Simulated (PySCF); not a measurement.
# FeH₄S₄−: ligand-field states, part 2 of 2

PySCF 2.14.0. Atoms count from 0. Earlier steps stand in the parts before.

## 5. Ligand-field states: state-averaged CASSCF (bond length × 1.04)

What the job is given:

```
{"job": {"kind": "lf", "basis": {"metal": "x2c-TZVPall", "ligand": "x2c-SVPall"}, "nevpt": true, "reuse": true}, "charge": -1, "metal": "Fe", "open_shell": "d5"}
Fe     0.000000     0.000000     0.000000
S      1.360006     1.360006     1.360007
H      0.570963     2.437725     1.504344
S     -1.360006    -1.360006     1.360007
H     -0.570963    -2.437725     1.504344
S     -1.360006     1.360006    -1.360007
H     -2.437725     0.570963    -1.504344
S      1.360006    -1.360006    -1.360007
H      2.437725    -0.570963    -1.504344
```

Method: state-averaged CASSCF of the metal d shell, SC-NEVPT2 on the averaged canonical orbitals, state-interaction spin-orbit coupling.

Standard output:

```text
basis functions 140, electrons 95, active (5e, 5o)
start from the orbitals of the previous structure
stage 1: DIIS on the effective Fock matrix, level shift 0.30
cycle   1  E = -2865.1253516593  dE = -2.865e+03  max|g| = 2.890e+00
cycle   2  E = -2867.3198961845  dE = -2.195e+00  max|g| = 3.564e-01
cycle   3  E = -2866.9568938572  dE =  3.630e-01  max|g| = 4.888e-01
cycle   4  E = -2865.8250106159  dE =  1.132e+00  max|g| = 9.124e-01
cycle   5  E = -2863.3312495270  dE =  2.494e+00  max|g| = 2.032e+00
cycle   6  E = -2862.2504554217  dE =  1.081e+00  max|g| = 2.174e+00
cycle   7  E = -2861.9996299971  dE =  2.508e-01  max|g| = 2.231e+00
cycle   8  E = -2861.9549292626  dE =  4.470e-02  max|g| = 2.224e+00
cycle   9  E = -2861.9840956152  dE = -2.917e-02  max|g| = 2.202e+00
cycle  10  E = -2861.9932091307  dE = -9.114e-03  max|g| = 2.189e+00
cycle  11  E = -2861.9969366069  dE = -3.727e-03  max|g| = 2.180e+00
cycle  12  E = -2862.6052139095  dE = -6.083e-01  max|g| = 1.974e+00
cycle  13  E = -2864.3951238692  dE = -1.790e+00  max|g| = 1.552e+00
cycle  14  E = -2867.2117306102  dE = -2.817e+00  max|g| = 2.894e-01
cycle  15  E = -2867.3235956351  dE = -1.119e-01  max|g| = 4.550e-01
stage 2: quasi-Newton rotations from the point of smallest gradient
cycle  17  E = -2867.3470223185  dE = -1.353e-01  max|g| = 2.891e-01
cycle  18  E = -2867.4693605573  dE = -1.223e-01  max|g| = 9.988e-02
cycle  20  E = -2867.5032525057  dE = -3.389e-02  max|g| = 8.092e-02
cycle  21  E = -2867.5065143723  dE = -3.262e-03  max|g| = 5.929e-02
cycle  22  E = -2867.5174192594  dE = -1.090e-02  max|g| = 1.920e-02
cycle  23  E = -2867.5179519840  dE = -5.327e-04  max|g| = 8.462e-03
cycle  24  E = -2867.5180282741  dE = -7.629e-05  max|g| = 1.568e-03
cycle  25  E = -2867.5180389668  dE = -1.069e-05  max|g| = 4.485e-04
cycle  26  E = -2867.5180397891  dE = -8.223e-07  max|g| = 2.893e-04
cycle  27  E = -2867.5180398620  dE = -7.292e-08  max|g| = 4.534e-05
cycle  28  E = -2867.5180398694  dE = -7.408e-09  max|g| = 1.765e-05
cycle  29  E = -2867.5180398703  dE = -8.704e-10  max|g| = 4.357e-06
converged average energy = -2867.5180398703

 mult deg   label        CASSCF/cm-1   NEVPT2/cm-1
   6   1   6A                  0.0           0.0
   4   1   4A              26009.1       15410.6
   4   2   4E              28311.4       21726.5
   4   1   4B              29156.2       25403.1
   4   2   4E              29359.8       25683.7
   2   2   2E              39065.4       25977.3
   4   1   4A              30268.7       27369.6
   4   1   4B              30590.2       27517.0
   4   1   4A              30511.2       28055.0
   4   2   4E              36131.6       28963.9
   4   1   4B              36069.7       29410.7
   2   1   2B              40213.7       29644.8
   2   1   2A              40028.3       30107.5
   2   1   2B              39679.6       30241.6
   2   1   2B              40777.1       31697.1
   4   1   4B              38416.9       32854.9
   4   1   4A              38464.8       33762.7
   4   2   4E              37244.7       34900.4
   2   1   2A              41816.9       35835.6
   2   2   2E              45321.7       36071.7
   2   2   2E              41830.4       36277.2
   2   2   2E              42237.8       37063.7
   2   1   2A              46502.5       38015.6
   2   1   2B              42548.9       38906.7
   2   1   2B              45937.1       39009.9
   4   1   4A              40136.5       39757.7
   2   1   2A              43457.9       40344.4
   2   1   2A              48989.3       40776.7
   2   2   2E              49168.8       41121.1
   2   1   2B              47864.5       41291.8
   4   2   4E              49570.7       42551.8
   2   2   2E              50563.5       43096.4
   4   1   4A              50822.3       45333.3
   2   1   2A              52406.0       45348.0
   2   1   2B              50939.4       45521.3
   2   1   2B              51800.3       45617.0
   2   1   2A              53862.1       46394.6
   4   1   4B              52057.0       46665.3
   2   1   2A              54589.6       47451.1
   2   1   2B              53278.7       47477.6
   4   1   4B              54441.1       48514.7
   2   2   2E              57765.9       48613.5
   2   2   2E              53420.7       48732.1
   2   2   2E              54521.3       49695.2
   4   2   4E              54026.6       49940.6
   2   1   2B              56698.1       50243.2
   2   1   2A              55540.7       51295.8
   2   2   2E              56135.2       51802.0
   2   2   2E              56758.0       52450.6
   2   1   2A              59476.2       52517.1
   2   1   2B              56913.3       52526.9
   2   1   2B              60024.3       53378.7
   2   2   2E              59921.6       53528.6
   2   1   2B              58624.7       53692.6
   2   1   2A              64623.2       53996.5
   2   1   2A              57395.7       54570.9
   2   1   2A              58853.4       57857.6
   2   1   2B              60397.4       58954.6
   2   1   2A              72220.4       61424.0
   2   2   2E              61624.8       61487.7

spin-orbit levels / cm-1
      0.00  x2  6A 1.00
      1.09  x2  6A 1.00
      3.29  x2  6A 1.00
  15407.96  x2  4A 1.00
  15422.62  x2  4A 1.00
  21707.60  x2  4E 0.99
  21717.95  x2  4E 1.00
  21722.20  x2  4E 1.00
  21727.54  x2  4E 1.00
  25346.05  x2  4B 0.76 2E 0.17 4E 0.07
  25385.60  x2  4B 0.98
  25498.00  x2  4E 0.62 4B 0.19 2E 0.19
  25571.26  x2  4E 0.80 2E 0.19
  25637.80  x2  4E 1.00
  25727.73  x2  4E 0.99
  26079.09  x2  2E 0.64 4E 0.31 4B 0.05
  26244.91  x2  2E 0.79 4E 0.19
  27361.21  x2  4A 1.00
  27364.49  x2  4A 0.99
  27499.05  x2  4B 0.99
  27519.10  x2  4B 1.00
  28022.77  x2  4A 0.98
  28056.05  x2  4A 1.00
  28768.27  x2  4E 0.94 4B 0.04
  28886.55  x2  4E 0.95 4B 0.04
  28984.17  x2  4E 0.92 4B 0.07
  29107.08  x2  4E 0.99
  29423.18  x2  4B 0.88 4E 0.09
  29443.10  x2  4B 0.92 4E 0.07
  29681.21  x2  2B 0.97
```

It took 11 s on 1 thread of Arm Neoverse V1, shared host; peak memory 0.33 GiB.

Key values:

```csv
quantity,value
spin-orbit constant ζ,397 cm⁻¹
```

Powder susceptibility:

```csv
T (K),χT (cm³ K/mol),μ(eff)
2,4.219,5.81
20,4.382,5.92
100,4.385,5.92
300,4.385,5.92
```

## 6. Ligand-field states: state-averaged CASSCF (bond length × 1.08)

What the job is given:

```
{"job": {"kind": "lf", "basis": {"metal": "x2c-TZVPall", "ligand": "x2c-SVPall"}, "nevpt": true, "reuse": true}, "charge": -1, "metal": "Fe", "open_shell": "d5"}
Fe     0.000000     0.000000     0.000000
S      1.412314     1.412314     1.412315
H      0.623271     2.490033     1.556652
S     -1.412314    -1.412314     1.412315
H     -0.623271    -2.490033     1.556652
S     -1.412314     1.412314    -1.412315
H     -2.490033     0.623271    -1.556652
S      1.412314    -1.412314    -1.412315
H      2.490033    -0.623271    -1.556652
```

Method: state-averaged CASSCF of the metal d shell, SC-NEVPT2 on the averaged canonical orbitals, state-interaction spin-orbit coupling.

Standard output:

```text
basis functions 140, electrons 95, active (5e, 5o)
start from the orbitals of the previous structure
stage 1: DIIS on the effective Fock matrix, level shift 0.30
cycle   1  E = -2867.1069841707  dE = -2.867e+03  max|g| = 1.546e+00
cycle   2  E = -2867.2335423676  dE = -1.266e-01  max|g| = 4.590e-01
cycle   3  E = -2867.2612802307  dE = -2.774e-02  max|g| = 7.062e-01
cycle   4  E = -2867.2863182639  dE = -2.504e-02  max|g| = 2.906e-01
cycle   5  E = -2867.1169223894  dE =  1.694e-01  max|g| = 4.067e-01
cycle   6  E = -2866.7422278376  dE =  3.747e-01  max|g| = 6.053e-01
cycle   7  E = -2866.3439023815  dE =  3.983e-01  max|g| = 8.082e-01
cycle   8  E = -2865.7561324851  dE =  5.878e-01  max|g| = 1.181e+00
cycle   9  E = -2865.0896415825  dE =  6.665e-01  max|g| = 1.462e+00
cycle  10  E = -2864.7992514756  dE =  2.904e-01  max|g| = 1.527e+00
cycle  11  E = -2864.9553158649  dE = -1.561e-01  max|g| = 1.400e+00
cycle  12  E = -2865.4573127301  dE = -5.020e-01  max|g| = 1.226e+00
cycle  13  E = -2865.8229283807  dE = -3.656e-01  max|g| = 1.092e+00
cycle  14  E = -2865.9257871849  dE = -1.029e-01  max|g| = 1.077e+00
cycle  15  E = -2865.8977464197  dE =  2.804e-02  max|g| = 1.043e+00
stage 2: quasi-Newton rotations from the point of smallest gradient
cycle  17  E = -2867.3778658401  dE = -9.155e-02  max|g| = 4.105e-01
cycle  18  E = -2867.4544575316  dE = -7.659e-02  max|g| = 2.340e-01
cycle  20  E = -2867.4599917554  dE = -5.534e-03  max|g| = 3.280e-01
cycle  21  E = -2867.5095440349  dE = -4.955e-02  max|g| = 5.477e-02
cycle  22  E = -2867.5121198747  dE = -2.576e-03  max|g| = 7.950e-03
cycle  23  E = -2867.5123220983  dE = -2.022e-04  max|g| = 3.467e-03
cycle  24  E = -2867.5123844209  dE = -6.232e-05  max|g| = 6.537e-04
cycle  25  E = -2867.5123873095  dE = -2.889e-06  max|g| = 3.661e-04
cycle  26  E = -2867.5123880678  dE = -7.583e-07  max|g| = 1.409e-04
cycle  27  E = -2867.5123881355  dE = -6.763e-08  max|g| = 6.028e-05
cycle  28  E = -2867.5123881585  dE = -2.302e-08  max|g| = 1.945e-05
cycle  29  E = -2867.5123881601  dE = -1.602e-09  max|g| = 7.210e-06
converged average energy = -2867.5123881601

 mult deg   label        CASSCF/cm-1   NEVPT2/cm-1
   6   1   6A                  0.0           0.0
   4   1   4A              27537.5       17634.8
   4   2   4E              29323.7       23185.0
   4   1   4B              29896.3       26342.9
   4   2   4E              30053.2       26467.5
   4   1   4A              30816.6       27985.6
   4   1   4B              31138.8       28219.9
   4   1   4A              31064.7       28612.5
   2   2   2E              40972.9       29095.5
   4   1   4B              37058.0       30583.3
   4   2   4E              37123.9       31043.9
   2   1   2B              41826.6       32272.1
   2   1   2A              41697.5       32674.1
   2   1   2B              41307.4       32812.3
   4   1   4B              39155.5       33854.7
   2   1   2B              42225.6       34299.9
   4   1   4A              39113.4       34448.5
   4   2   4E              37576.1       34451.4
   2   2   2E              46787.0       37678.3
   2   1   2A              42966.5       37945.2
   2   2   2E              42919.4       38102.8
   2   2   2E              43302.4       38168.3
   2   1   2A              47824.5       39025.9
   2   1   2B              47146.1       39519.1
   4   1   4A              39944.1       39704.3
   2   1   2B              43418.9       39917.6
   2   1   2A              44290.7       41322.0
   2   1   2B              48856.0       42117.2
   2   1   2A              50250.7       42359.9
   2   2   2E              50414.9       42718.8
   4   2   4E              50488.1       43406.8
   2   2   2E              51737.0       44597.5
   4   1   4A              51476.1       45469.4
   2   1   2B              52772.7       46774.6
   2   1   2B              51805.1       46826.7
   2   1   2A              53569.0       46939.8
   4   1   4B              52696.1       47080.9
   2   1   2A              55023.6       48132.5
   2   1   2B              54143.6       48431.4
   2   1   2A              55656.3       48682.6
   4   1   4B              55111.0       48992.6
   2   2   2E              54184.2       49731.8
   4   2   4E              54426.5       49927.8
   2   2   2E              55303.2       50258.6
   2   2   2E              59007.3       50743.1
   2   1   2A              56204.2       51974.7
   2   2   2E              56787.7       52320.6
   2   1   2B              57526.1       52981.6
   2   2   2E              57420.2       52996.5
   2   1   2B              57481.3       53028.2
   2   1   2A              60485.3       53398.9
   2   1   2B              59182.6       54093.5
   2   1   2B              60965.5       54177.7
   2   2   2E              60767.9       54319.3
   2   1   2A              57718.7       54624.6
   2   1   2A              66022.6       55578.8
   2   1   2A              58866.0       57283.1
   2   1   2B              60605.5       57436.5
   2   2   2E              61428.0       60314.7
   2   1   2A              73563.4       62833.3

spin-orbit levels / cm-1
      0.00  x2  6A 1.00
      0.60  x2  6A 1.00
      1.82  x2  6A 1.00
  17630.03  x2  4A 1.00
  17643.71  x2  4A 1.00
  23172.50  x2  4E 1.00
  23174.03  x2  4E 1.00
  23175.75  x2  4E 1.00
  23190.62  x2  4E 1.00
  26326.95  x2  4B 0.94 4E 0.05
  26336.76  x2  4B 0.97
  26421.01  x2  4E 0.98
  26436.01  x2  4E 0.98
  26463.11  x2  4E 0.95 4B 0.04
  26507.49  x2  4E 0.98
  27977.47  x2  4A 1.00
  27985.41  x2  4A 1.00
  28209.19  x2  4B 0.99
  28221.26  x2  4B 1.00
  28598.36  x2  4A 0.99
  28610.54  x2  4A 1.00
  28997.73  x2  2E 0.98
  29234.30  x2  2E 0.97
  30520.26  x2  4B 0.93 4E 0.04
  30567.42  x2  4B 0.98
  30714.76  x2  4E 0.95 4B 0.03
  30930.08  x2  4E 0.98
  31138.05  x2  4E 0.99
  31340.47  x2  4E 0.99
  32290.97  x2  2B 0.98
```

It took 11 s on 1 thread of Arm Neoverse V1, shared host; peak memory 0.34 GiB.

In short:

```csv
quantity,value
spin-orbit constant ζ,404 cm⁻¹
```

Powder susceptibility:

```csv
T (K),χT (cm³ K/mol),μ(eff)
2,4.323,5.88
20,4.384,5.92
100,4.385,5.92
300,4.385,5.92
```

## 7. The runs side by side

From the NEVPT2 states (cm⁻¹; the spread is that of the fitted one-electron ligand-field levels):

```csv
step,setting,ground state,next state,orbital spread,Racah B,ζ,"μ(eff), 300 K"
2,as given,6A,4A at 12461,11095,834,388,5.92
3,bond length × 0.92,6A,4A at 3444,16681,794,359,5.91
4,bond length × 0.96,6A,4A at 8568,13546,813,376,5.92
5,bond length × 1.04,6A,4A at 15411,9248,849,397,5.92
6,bond length × 1.08,6A,4A at 17635,7718,867,404,5.92
```

## 8. Results

This closing draws on all 2 parts.

| quantity | value |
| --- | --- |
| spin-orbit constant ζ (step 2, state-averaged CASSCF) | 388 cm⁻¹ |
| ground multiplicity, μ(eff) at 300 K (step 2, 4 donors at 2.26 Å) | 6, 5.92 μB |
| ground multiplicity, μ(eff) at 300 K (step 3, 4 donors at 2.08 Å) | 6, 5.91 μB |
| ground multiplicity, μ(eff) at 300 K (step 4, 4 donors at 2.17 Å) | 6, 5.92 μB |
| ground multiplicity, μ(eff) at 300 K (step 5, 4 donors at 2.36 Å) | 6, 5.92 μB |
| ground multiplicity, μ(eff) at 300 K (step 6, 4 donors at 2.45 Å) | 6, 5.92 μB |

The spread of the ligand-field levels runs from 7718 cm⁻¹ (bond length × 1.08) to 16681 cm⁻¹ (bond length × 0.92); μ(eff) at 300 K: 5.91 to 5.92 μB. The bonding is strongly covalent, and an active space of the metal's shell alone is small for it, so these values are rough.
